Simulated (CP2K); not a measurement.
**A workflow on HI (SMILES I)**

Wanted: energy and gradient (PBE/TZVP-MOLOPT-PBE-GTH), then energy and forces, then energy and forces, then energy and forces, then energy and forces, then energy and gradient of HI. The setting varied is the mixing alpha. 

The calculation is run with CP2K 2026.2.

## (1) Starting point

HI: 2 atoms, total charge 0, spin state singlet. SMILES: `I`. Geometry: relaxed at PBE0-D4/def2-TZVP.

Bond lengths: I1–H2 1.610 Å.

## (2) Energy and forces at PBE/TZVP-MOLOPT-PBE-GTH (core potential) (run 1)

File calc.inp:

```
&GLOBAL
  PROJECT_NAME calc
  RUN_TYPE ENERGY_FORCE
  PRINT_LEVEL MEDIUM
&END

&FORCE_EVAL
  METHOD Quickstep
  &DFT
    BASIS_SET_FILE_NAME BASIS_MOLOPT_UZH
    POTENTIAL_FILE_NAME POTENTIAL_UZH
    &QS
      METHOD GPW
      EPS_DEFAULT 1.0E-10
    &END
    &MGRID
      CUTOFF 400
      REL_CUTOFF 50
      NGRIDS 4
    &END
    # cluster boundary conditions
    &POISSON
      PERIODIC NONE
      POISSON_SOLVER MULTIPOLE
    &END
    # self-consistent field
    &SCF
      SCF_GUESS ATOMIC
      EPS_SCF 1.0E-06
      MAX_SCF 150
      ADDED_MOS 5
      &DIAGONALIZATION
        ALGORITHM STANDARD
      &END
      &MIXING
        METHOD BROYDEN_MIXING
        ALPHA 0.05
      &END
    &END
    &XC
      &XC_FUNCTIONAL PBE
      &END
    &END
    &PRINT
      &MOMENTS
        PERIODIC F
        REFERENCE COM
        MAX_MOMENT 1
      &END
      &MO ON
        ENERGIES T
        OCCUPATION_NUMBERS T
        NDIGITS 6
        &EACH
          QS_SCF 0
        &END
        ADD_LAST NUMERIC
      &END
      &HIRSHFELD OFF
      &END
    &END
  &END
  # atoms, cell and kinds
  &SUBSYS
    # vacuum box
    &CELL
      ABC 8.4 7.5 7.7
      PERIODIC NONE
    &END
    &COORD
      I     -0.683900     0.245800    -0.346200
      H      0.683900    -0.245800     0.346200
    &END
    &TOPOLOGY
      &CENTER_COORDINATES
      &END
    &END
    &KIND I
      BASIS_SET TZVP-MOLOPT-PBE-GTH-q7
      POTENTIAL GTH-PBE-q7
    &END
    &KIND H
      BASIS_SET TZVP-MOLOPT-PBE-GTH-q1
      POTENTIAL GTH-PBE-q1
    &END
  &END
  # extra output
  &PRINT
    &FORCES ON
    &END
  &END
&END
```

Command:

```
$ OMP_NUM_THREADS=1 cp2k.psmp calc.inp > calc.out
```

What it wrote:

```text
CP2K| version string:                                       CP2K version 2026.2
[...]
 GLOBAL| Method name                                                        CP2K
[...]
 GLOBAL| Run type                                                   ENERGY_FORCE
[...]
 DFT| Spin restricted Kohn-Sham (RKS) calculation                            RKS
 DFT| Multiplicity                                                             1
[...]
 DFT| Charge                                                                   0
[...]
 FUNCTIONAL| PBE:
 QS| Method:                                                                 GPW
[...]
 QS| Density cutoff [a.u.]:                                                200.0
[...]
 QS| Relative density cutoff [a.u.]:                                        25.0
[...]
                             - Atoms:                                          2
[...]
                             - Spherical basis functions:                     23
[...]
 Number of electrons:                                                          8
[...]
     1 NoMix/Diag. 0.50E-01    0.4     0.78444891       -11.9823148868 -1.20E+01
[...]
    32 Broy./Diag. 0.50E-01    0.4     0.00000073       -12.0401508672 -1.82E-06
  *** SCF run converged in    32 steps ***
[...]
  Overlap energy of the core charge distribution:               0.00000072341428
  Self energy of the core charge distribution:                -26.08958601548102
  Core Hamiltonian energy:                                      5.36603838995970
  Hartree energy:                                              11.25142231178383
  Exchange-correlation energy:                                 -2.56802627685923
  Total energy:                                               -12.04015086718244
[...]
                     Mulliken Population Analysis
 #  Atom  Element  Kind  Atomic population                           Net charge
       1     I        1          7.051859                             -0.051859
       2     H        2          0.948141                              0.051859
 # Total charge                              8.000000                 -0.000000
[...]
 ENERGY| Total FORCE_EVAL ( QS ) energy [hartree]            -12.040150337841437
 FORCES| Atomic forces [hartree/bohr]
 FORCES|   Atom     x               y               z               |f|
 FORCES|      1 -7.35996938E-03  2.73105057E-03 -3.82586503E-03   8.73298515E-03
 FORCES|      2  7.36046484E-03 -2.73045853E-03  3.82423601E-03   8.73250408E-03
 FORCES| Sum     4.95461154E-07  5.92043297E-07 -1.62901888E-06
 FORCES| Total atomic force                                       1.80269230E-06
[...]
```

Run time: 15 s. Hardware: 1 thread of AMD EPYC 9R45 (Zen 5), shared host; peak memory 0.72 GiB.

## (3) Energy and gradient at PBE/TZVP-MOLOPT-PBE-GTH (core potential) (run 2)

File run.inp:

```
&FORCE_EVAL
  METHOD QUICKSTEP
  &DFT
    BASIS_SET_FILE_NAME BASIS_MOLOPT_UZH
    POTENTIAL_FILE_NAME POTENTIAL_UZH
    CHARGE 0
    MULTIPLICITY 1
    &QS
      METHOD GPW
      EPS_DEFAULT 1.0E-10
    &END QS
    ! plane-wave cutoff in Ry
    &MGRID
      CUTOFF 400
      REL_CUTOFF 50
      NGRIDS 4
    &END MGRID
    &POISSON
      PERIODIC NONE
      POISSON_SOLVER MULTIPOLE
    &END POISSON
    &SCF
      SCF_GUESS ATOMIC
      EPS_SCF 1.0E-06
      MAX_SCF 150
      ADDED_MOS 5
      &DIAGONALIZATION
        ALGORITHM STANDARD
      &END DIAGONALIZATION
      &MIXING
        METHOD BROYDEN_MIXING
        ALPHA 0.1
      &END MIXING
    &END SCF
    &XC
      &XC_FUNCTIONAL PBE
      &END XC_FUNCTIONAL
    &END XC
    &PRINT
      &MOMENTS
        PERIODIC F
        REFERENCE COM
        MAX_MOMENT 1
      &END MOMENTS
      &MO ON
        ENERGIES T
        OCCUPATION_NUMBERS T
        NDIGITS 6
        &EACH
          QS_SCF 0
        &END EACH
        ADD_LAST NUMERIC
      &END MO
      &HIRSHFELD OFF
      &END HIRSHFELD
    &END PRINT
  &END DFT
  &SUBSYS
    ! vacuum box
    &CELL
      ABC [angstrom] 8.4 7.5 7.7
      PERIODIC NONE
    &END CELL
    &COORD
      I     -0.683900     0.245800    -0.346200
      H      0.683900    -0.245800     0.346200
    &END COORD
    &TOPOLOGY
      &CENTER_COORDINATES
      &END CENTER_COORDINATES
    &END TOPOLOGY
    &KIND I
      BASIS_SET TZVP-MOLOPT-PBE-GTH-q7
      POTENTIAL GTH-PBE-q7
    &END KIND
    &KIND H
      BASIS_SET TZVP-MOLOPT-PBE-GTH-q1
      POTENTIAL GTH-PBE-q1
    &END KIND
  &END SUBSYS
  &PRINT
    &FORCES ON
    &END FORCES
  &END PRINT
&END FORCE_EVAL
&GLOBAL
  PROJECT run
  RUN_TYPE ENERGY_FORCE
  PRINT_LEVEL MEDIUM
&END GLOBAL
```

Command:

```
$ OMP_NUM_THREADS=1 cp2k.psmp run.inp > run.out
```

What it wrote:

```text
CP2K| version string:                                       CP2K version 2026.2
[...]
 GLOBAL| Method name                                                        CP2K
[...]
 GLOBAL| Run type                                                   ENERGY_FORCE
[...]
 DFT| Spin restricted Kohn-Sham (RKS) calculation                            RKS
 DFT| Multiplicity                                                             1
[...]
 DFT| Charge                                                                   0
[...]
 FUNCTIONAL| PBE:
 QS| Method:                                                                 GPW
[...]
 QS| Density cutoff [a.u.]:                                                200.0
[...]
 QS| Relative density cutoff [a.u.]:                                        25.0
[...]
                             - Atoms:                                          2
[...]
                             - Spherical basis functions:                     23
[...]
 Number of electrons:                                                          8
[...]
     1 NoMix/Diag. 0.10E+00    0.4     0.78444891       -11.9823148868 -1.20E+01
[...]
    30 Broy./Diag. 0.10E+00    0.4     0.00000088       -12.0401577785 -1.04E-05
  *** SCF run converged in    30 steps ***
[...]
  Overlap energy of the core charge distribution:               0.00000072341428
  Self energy of the core charge distribution:                -26.08958601548102
  Core Hamiltonian energy:                                      5.36603600056846
  Hartree energy:                                              11.25142043815027
  Exchange-correlation energy:                                 -2.56802892513205
  Total energy:                                               -12.04015777848006
[...]
                     Mulliken Population Analysis
 #  Atom  Element  Kind  Atomic population                           Net charge
       1     I        1          7.051858                             -0.051858
       2     H        2          0.948142                              0.051858
 # Total charge                              8.000000                  0.000000
[...]
 ENERGY| Total FORCE_EVAL ( QS ) energy [hartree]            -12.040150337842384
 FORCES| Atomic forces [hartree/bohr]
 FORCES|   Atom     x               y               z               |f|
 FORCES|      1 -7.35962927E-03  2.73095752E-03 -3.82571591E-03   8.73260409E-03
 FORCES|      2  7.36012472E-03 -2.73036548E-03  3.82408690E-03   8.73212301E-03
 FORCES| Sum     4.95457148E-07  5.92036595E-07 -1.62901350E-06
 FORCES| Total atomic force                                       1.80268414E-06
[...]
```

Wall time 15 s (1 thread of AMD EPYC 9R45 (Zen 5), shared host); peak memory 0.72 GiB.

Run 3 isn't shown in full; the table further down has it.

## (4) Energy and forces at PBE/TZVP-MOLOPT-PBE-GTH (core potential) (run 4)

File gas.inp:

```
&GLOBAL
  PROJECT_NAME gas
  RUN_TYPE ENERGY_FORCE
  PRINT_LEVEL MEDIUM
&END

&FORCE_EVAL
  METHOD Quickstep
  &DFT
    BASIS_SET_FILE_NAME BASIS_MOLOPT_UZH
    POTENTIAL_FILE_NAME POTENTIAL_UZH
    CHARGE 0
    MULTIPLICITY 1
    &QS
      METHOD GPW
      EPS_DEFAULT 1.0E-10
    &END
    ! plane-wave cutoff in Ry
    &MGRID
      CUTOFF 400
      REL_CUTOFF 50
      NGRIDS 4
    &END
    ! isolated system
    &POISSON
      PERIODIC NONE
      POISSON_SOLVER MULTIPOLE
    &END
    ! SCF settings
    &SCF
      SCF_GUESS ATOMIC
      EPS_SCF 1.0E-06
      MAX_SCF 150
      ADDED_MOS 5
      &DIAGONALIZATION
        ALGORITHM STANDARD
      &END
      &MIXING
        METHOD BROYDEN_MIXING
        ALPHA 0.4
      &END
    &END
    &XC
      &XC_FUNCTIONAL PBE
      &END
    &END
    ! extra output
    &PRINT
      &MOMENTS
        PERIODIC F
        REFERENCE COM
        MAX_MOMENT 1
      &END
      &MO ON
        ENERGIES T
        OCCUPATION_NUMBERS T
        NDIGITS 6
        &EACH
          QS_SCF 0
        &END
        ADD_LAST NUMERIC
      &END
      &HIRSHFELD OFF
      &END
    &END
  &END
  ! atoms, cell and kinds
  &SUBSYS
    ! vacuum box
    &CELL
      ABC [angstrom] 8.4 7.5 7.7
      PERIODIC NONE
    &END
    &COORD
      I     -0.683900     0.245800    -0.346200
      H      0.683900    -0.245800     0.346200
    &END
    &TOPOLOGY
      &CENTER_COORDINATES
      &END
    &END
    &KIND I
      BASIS_SET TZVP-MOLOPT-PBE-GTH-q7
      POTENTIAL GTH-PBE-q7
    &END
    &KIND H
      BASIS_SET TZVP-MOLOPT-PBE-GTH-q1
      POTENTIAL GTH-PBE-q1
    &END
  &END
  ! extra output
  &PRINT
    &FORCES ON
    &END
  &END
&END
```

Command:

```
$ OMP_NUM_THREADS=1 cp2k.psmp -i gas.inp > gas.out 2>&1
```

What it wrote:

```text
CP2K| version string:                                       CP2K version 2026.2
[...]
 GLOBAL| Method name                                                        CP2K
[...]
 GLOBAL| Run type                                                   ENERGY_FORCE
[...]
 DFT| Spin restricted Kohn-Sham (RKS) calculation                            RKS
 DFT| Multiplicity                                                             1
[...]
 DFT| Charge                                                                   0
[...]
 FUNCTIONAL| PBE:
 QS| Method:                                                                 GPW
[...]
 QS| Density cutoff [a.u.]:                                                200.0
[...]
 QS| Relative density cutoff [a.u.]:                                        25.0
[...]
                             - Atoms:                                          2
[...]
                             - Spherical basis functions:                     23
[...]
 Number of electrons:                                                          8
[...]
     1 NoMix/Diag. 0.40E+00    0.4     0.78444891       -11.9823148868 -1.20E+01
[...]
    16 Broy./Diag. 0.40E+00    0.5     0.00000046       -12.0401507005 -2.54E-06
  *** SCF run converged in    16 steps ***
[...]
  Overlap energy of the core charge distribution:               0.00000072341428
  Self energy of the core charge distribution:                -26.08958601548102
  Core Hamiltonian energy:                                      5.36603773292755
  Hartree energy:                                              11.25142619399317
  Exchange-correlation energy:                                 -2.56802933536074
  Total energy:                                               -12.04015070050675
[...]
                     Mulliken Population Analysis
 #  Atom  Element  Kind  Atomic population                           Net charge
       1     I        1          7.051859                             -0.051859
       2     H        2          0.948141                              0.051859
 # Total charge                              8.000000                 -0.000000
[...]
 ENERGY| Total FORCE_EVAL ( QS ) energy [hartree]            -12.040150337843498
 FORCES| Atomic forces [hartree/bohr]
 FORCES|   Atom     x               y               z               |f|
 FORCES|      1 -7.35945185E-03  2.73096129E-03 -3.82573556E-03   8.73246436E-03
 FORCES|      2  7.35994735E-03 -2.73036924E-03  3.82410647E-03   8.73198325E-03
 FORCES| Sum     4.95495315E-07  5.92041899E-07 -1.62908825E-06
 FORCES| Total atomic force                                       1.80276392E-06
[...]
```

It took 8.7 s on 1 thread of AMD EPYC 9R45 (Zen 5), shared host; peak memory 0.72 GiB.

Run 5 isn't shown in full; the table further down has it.

## (5) Energy and forces at PBE/TZVP-MOLOPT-PBE-GTH (core potential) (run 6)

File run.inp:

```
&GLOBAL
   PROJECT run
   RUN_TYPE ENERGY_FORCE
   PRINT_LEVEL MEDIUM
&END GLOBAL

&FORCE_EVAL
   METHOD Quickstep
   &DFT
      BASIS_SET_FILE_NAME BASIS_MOLOPT_UZH
      POTENTIAL_FILE_NAME POTENTIAL_UZH
      CHARGE 0
      MULTIPLICITY 1
      &QS
         METHOD GPW
         EPS_DEFAULT 1.0E-10
      &END QS
      &MGRID
         CUTOFF 400
         REL_CUTOFF 50
         NGRIDS 4
      &END MGRID
      &POISSON
         PERIODIC NONE
         POISSON_SOLVER MULTIPOLE
      &END POISSON
      &SCF
         SCF_GUESS ATOMIC
         EPS_SCF 1.0E-06
         MAX_SCF 150
         ADDED_MOS 5
         &DIAGONALIZATION
            ALGORITHM STANDARD
         &END DIAGONALIZATION
         &MIXING
            METHOD BROYDEN_MIXING
            ALPHA 1
         &END MIXING
      &END SCF
      &XC
         &XC_FUNCTIONAL PBE
         &END XC_FUNCTIONAL
      &END XC
      &PRINT
         &MOMENTS
            PERIODIC F
            REFERENCE COM
            MAX_MOMENT 1
         &END MOMENTS
         &MO ON
            ENERGIES T
            OCCUPATION_NUMBERS T
            NDIGITS 6
            &EACH
               QS_SCF 0
            &END EACH
            ADD_LAST NUMERIC
         &END MO
         &HIRSHFELD OFF
         &END HIRSHFELD
      &END PRINT
   &END DFT
   &SUBSYS
      &CELL
         ABC [angstrom] 8.4 7.5 7.7
         PERIODIC NONE
      &END CELL
      &COORD
         I     -0.683900     0.245800    -0.346200
         H      0.683900    -0.245800     0.346200
      &END COORD
      &TOPOLOGY
         &CENTER_COORDINATES
         &END CENTER_COORDINATES
      &END TOPOLOGY
      &KIND I
         BASIS_SET TZVP-MOLOPT-PBE-GTH-q7
         POTENTIAL GTH-PBE-q7
      &END KIND
      &KIND H
         BASIS_SET TZVP-MOLOPT-PBE-GTH-q1
         POTENTIAL GTH-PBE-q1
      &END KIND
   &END SUBSYS
   &PRINT
      &FORCES ON
      &END FORCES
   &END PRINT
&END FORCE_EVAL
```

Command:

```
$ OMP_NUM_THREADS=1 cp2k.psmp -i run.inp -o run.out
```

What it wrote:

```text
CP2K| version string:                                       CP2K version 2026.2
[...]
 GLOBAL| Method name                                                        CP2K
[...]
 GLOBAL| Run type                                                   ENERGY_FORCE
[...]
 DFT| Spin restricted Kohn-Sham (RKS) calculation                            RKS
 DFT| Multiplicity                                                             1
[...]
 DFT| Charge                                                                   0
[...]
 FUNCTIONAL| PBE:
 QS| Method:                                                                 GPW
[...]
 QS| Density cutoff [a.u.]:                                                200.0
[...]
 QS| Relative density cutoff [a.u.]:                                        25.0
[...]
                             - Atoms:                                          2
[...]
                             - Spherical basis functions:                     23
[...]
 Number of electrons:                                                          8
[...]
     1 NoMix/Diag. 0.10E+01    0.4     0.78444891       -11.9823148868 -1.20E+01
[...]
    14 Broy./Diag. 0.10E+01    0.5     0.00000015       -12.0401501873  2.28E-07
  *** SCF run converged in    14 steps ***
[...]
  Overlap energy of the core charge distribution:               0.00000072341428
  Self energy of the core charge distribution:                -26.08958601548102
  Core Hamiltonian energy:                                      5.36603713138698
  Hartree energy:                                              11.25142739661968
  Exchange-correlation energy:                                 -2.56802942327142
  Total energy:                                               -12.04015018733150
[...]
                     Mulliken Population Analysis
 #  Atom  Element  Kind  Atomic population                           Net charge
       1     I        1          7.051858                             -0.051858
       2     H        2          0.948142                              0.051858
 # Total charge                              8.000000                 -0.000000
[...]
 ENERGY| Total FORCE_EVAL ( QS ) energy [hartree]            -12.040150337843741
 FORCES| Atomic forces [hartree/bohr]
 FORCES|   Atom     x               y               z               |f|
 FORCES|      1 -7.35937000E-03  2.73095264E-03 -3.82572233E-03   8.73238687E-03
 FORCES|      2  7.35986550E-03 -2.73036060E-03  3.82409323E-03   8.73190576E-03
 FORCES| Sum     4.95502501E-07  5.92042990E-07 -1.62910193E-06
 FORCES| Total atomic force                                       1.80277862E-06
[...]
```

Run time: 8.1 s. Hardware: 1 thread of AMD EPYC 9R45 (Zen 5), shared host; peak memory 0.72 GiB.

## (6) Overview of the runs

| run | mixing alpha | energy (Eh) | dipole moment (D) | HOMO energy (eV) | LUMO energy (eV) | wall time |
| --- | --- | --- | --- | --- | --- | --- |
| 1 | 0.05 | -12.040150 | 0.53 | -6.63 | -1.44 | 15 s |
| 2 | 0.1 | -12.040150 | 0.53 | -6.63 | -1.44 | 15 s |
| 3 | 0.2 | -12.040150 | 0.53 | -6.63 | -1.43 | 11 s |
| 4 | 0.4 | -12.040150 | 0.53 | -6.63 | -1.43 | 8.7 s |
| 5 | 0.7 | -12.040150 | 0.53 | -6.63 | -1.43 | 7.5 s |
| 6 | 1 | -12.040150 | 0.53 | -6.63 | -1.43 | 8.1 s |

## (7) What came out

| quantity | value |
| --- | --- |
| run 6, PBE/TZVP-MOLOPT-PBE-GTH: total energy | -12.04015 Eh |
| run 6, PBE/TZVP-MOLOPT-PBE-GTH: dipole moment | 0.53 D |
| run 6, PBE/TZVP-MOLOPT-PBE-GTH: HOMO energy | -6.63 eV |
| run 6, PBE/TZVP-MOLOPT-PBE-GTH: LUMO energy | -1.43 eV |
| run 6, PBE/TZVP-MOLOPT-PBE-GTH: HOMO–LUMO gap | 5.19 eV |
| run 6, PBE/TZVP-MOLOPT-PBE-GTH: largest force on an atom | 0.449 eV/Å |

What this shows: Of the runs within 0.1 mEh of the first, run 5 is fastest: 7.5 s against 15 s. All runs together took 65 s, the longest 15 s.
